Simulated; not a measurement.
# C2H4O2Si: the cost of one run

Program: the Python package of the program. Level of theory: Hartree-Fock/def2-SVP. These are calculated values, not measurements.

## (1) The structure

Bond lengths: O1–C2 1.258 Å, C2–O3 1.324 Å, C2–C4 1.379 Å, O3–C4 1.528 Å, C4–Si5 1.901 Å, C4–H6 1.041 Å, Si5–H7 1.473 Å, Si5–H8 1.442 Å, Si5–H9 1.544 Å. Angles (14 of 16 angles, heavy atoms first): O1–C2–O3 146.6°, O1–C2–C4 144.2°, O3–C2–C4 68.8°, C2–O3–C4 57.3°, C2–C4–O3 53.9°, C2–C4–Si5 112.3°, O3–C4–Si5 112.2°, C2–C4–H6 125.0°, O3–C4–H6 122.0°, Si5–C4–H6 116.5°, C4–Si5–H7 109.9°, C4–Si5–H8 112.4°, C4–Si5–H9 109.3°, H7–Si5–H8 109.9°.

The script holds or builds the structure itself.

## (2) Script

Contents of deck_c2h4o2si.py:

```python
# -*- coding: utf-8 -*-
"""C2H4O2Si through the session interface."""

import dft as az
import numpy as np

DECK = """
crystal:
  periodic: [false, false, false]
  atoms:
    - { symbol: O, position_ang: [1.7917, -1.8603, 0.0423] }
    - { symbol: C, position_ang: [1.1952, -0.8958, -0.5033] }
    - { symbol: O, position_ang: [0.7764, -0.3532, -1.6362] }
    - { symbol: C, position_ang: [0.6943, 0.372, -0.2937] }
    - { symbol: Si, position_ang: [-1.0629, 0.3443, 0.4304] }
    - { symbol: H, position_ang: [1.2685, 1.2145, -0.0859] }
    - { symbol: H, position_ang: [-1.7955, 1.5535, 0.0155] }
    - { symbol: H, position_ang: [-1.7992, -0.8337, 0.0427] }
    - { symbol: H, position_ang: [-0.9802, 0.4125, 1.9711] }
basis:
  gaussian: { orbitals: def2-SVP }
hamiltonian:
  xc: hf
output:
  forces: true
"""


def main():
    session = az.Session.from_yaml(DECK)
    report = session.plan(threads=1).execute().report

    print(f"E = {report['free_energy_ev']:.6f} eV = {report['free_energy_ev'] / 27.211386246:.7f} Ha")
    print("converged:", report["converged"], " doubts:", report["published_state_doubts"] or "none")
    symbols = ["O", "C", "O", "C", "Si", "H", "H", "H", "H"]

    forces = np.array(report["forces_ev_ang"])
    print("largest force", round(float(np.linalg.norm(forces, axis=1).max()), 4), "eV/A, rms", round(float(np.sqrt((forces ** 2).mean())), 4))
    charges = report["charge_distribution"]
    dipole = np.array(charges["dipole_moment_e_ang"]) * 4.803205
    print("dipole (D): {:.3f} {:.3f} {:.3f}, length {:.3f}".format(*dipole, np.linalg.norm(dipole)))
    print("atom  Mulliken   Lowdin")
    for symbol, m, l in zip(symbols, charges["mulliken_charges_e"], charges["lowdin_charges_e"]):
        print(f"{symbol:4s} {m:9.3f} {l:8.3f}")


if __name__ == "__main__":
    main()
```

## (3) Running it

Run with:

```sh
$ python deck_c2h4o2si.py
```

**Question.** How long does this script take on 1 thread of Intel Xeon 6975P-C (Granite Rapids), shared host, and how much memory does it need?

About 1 s, with a peak of 0.22 GiB.
